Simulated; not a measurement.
Task: a polarisability from point charges of BFGeH₄O, SMILES FB[O][GeH3], with the program's Python interface. Give the script and its output. Level of theory (for the species named): MP2, def2-SVPD basis, multiplicity 1.

```xyz
8

F     2.1680   -1.1483   -0.2412
B     1.3602    0.0945   -0.5286
O     0.0031    0.0062   -1.1438
Ge   -1.0278   -0.0300    0.2494
H     1.8495    1.1488   -0.3405
H    -0.9622    1.2686    1.0963
H    -0.7843   -1.2782    1.1426
H    -2.5144   -0.1188   -0.2899
```

`field_bfgeh4o.py`:
```python
'''Response of BFGeH4O to a pair of distant point charges.'''

import dft as az
import numpy as np


def main() -> None:
    geometry_ang = [
        ('F', [2.168, -1.1483, -0.2412]),
        ('B', [1.3602, 0.0945, -0.5286]),
        ('O', [0.0031, 0.0062, -1.1438]),
        ('Ge', [-1.0278, -0.03, 0.2494]),
        ('H', [1.8495, 1.1488, -0.3405]),
        ('H', [-0.9622, 1.2686, 1.0963]),
        ('H', [-0.7843, -1.2782, 1.1426]),
        ('H', [-2.5144, -0.1188, -0.2899]),
    ]
    system = az.Crystal.molecule()
    for symbol, xyz in geometry_ang:
        system = system.atom(symbol, xyz)

    calc = (
        system.calculation()
        .basis(gaussian='def2-SVPD')
        .correlation('MP2')
        .forces()
    )
    # charges +q and -q at -R and +R make a nearly even field 2 k q / R^2 at the centre
    centre = np.mean([site.position_ang for site in system.cartesian_sites], axis=0)
    field = 2 * 14.399645 * 3.0 / 40.0 ** 2


    def dipole(axis, sign):
        arm = 40.0 * np.eye(3)[axis]
        pair = [{'charge': sign * 3.0, 'position_ang': (centre - arm).tolist()}, {'charge': -sign * 3.0, 'position_ang': (centre + arm).tolist()}]
        deck = calc.input().set(az.key.basis.gaussian.point_charges, pair)
        return np.array(az.Session.from_dict(deck).plan().execute().report['charge_distribution']['dipole_moment_e_ang'])


    print(f'field {field:.4f} V/A')
    alpha = np.array([(dipole(axis, 1) - dipole(axis, -1)) / (2 * field) * 14.399645 for axis in range(3)])
    print('polarisability tensor (A^3)')
    print(np.array2string(alpha, precision=3, suppress_small=True))
    print(f'mean {np.trace(alpha) / 3:.3f} A^3 = {np.trace(alpha) / 3 / 0.14818471:.2f} bohr^3')


if __name__ == '__main__':
    main()
```

`python field_bfgeh4o.py` gives:
```text
field 0.0540 V/A
polarisability tensor (A^3)
[[ 8.364 -0.183 -0.019]
 [-0.182  7.021 -0.044]
 [-0.024 -0.044  6.48 ]]
mean 7.288 A^3 = 49.18 bohr^3
```

The geometry is a force-field or estimated start, not a minimum of this method, and the basis set is short of its limit. The field of two point charges is only nearly even. The whole script took 67 s on 1 thread of Arm Neoverse V1, with other jobs on the host, peak memory 0.47 GiB.

(Lines on the test bed's own set-up are left out of the output.)
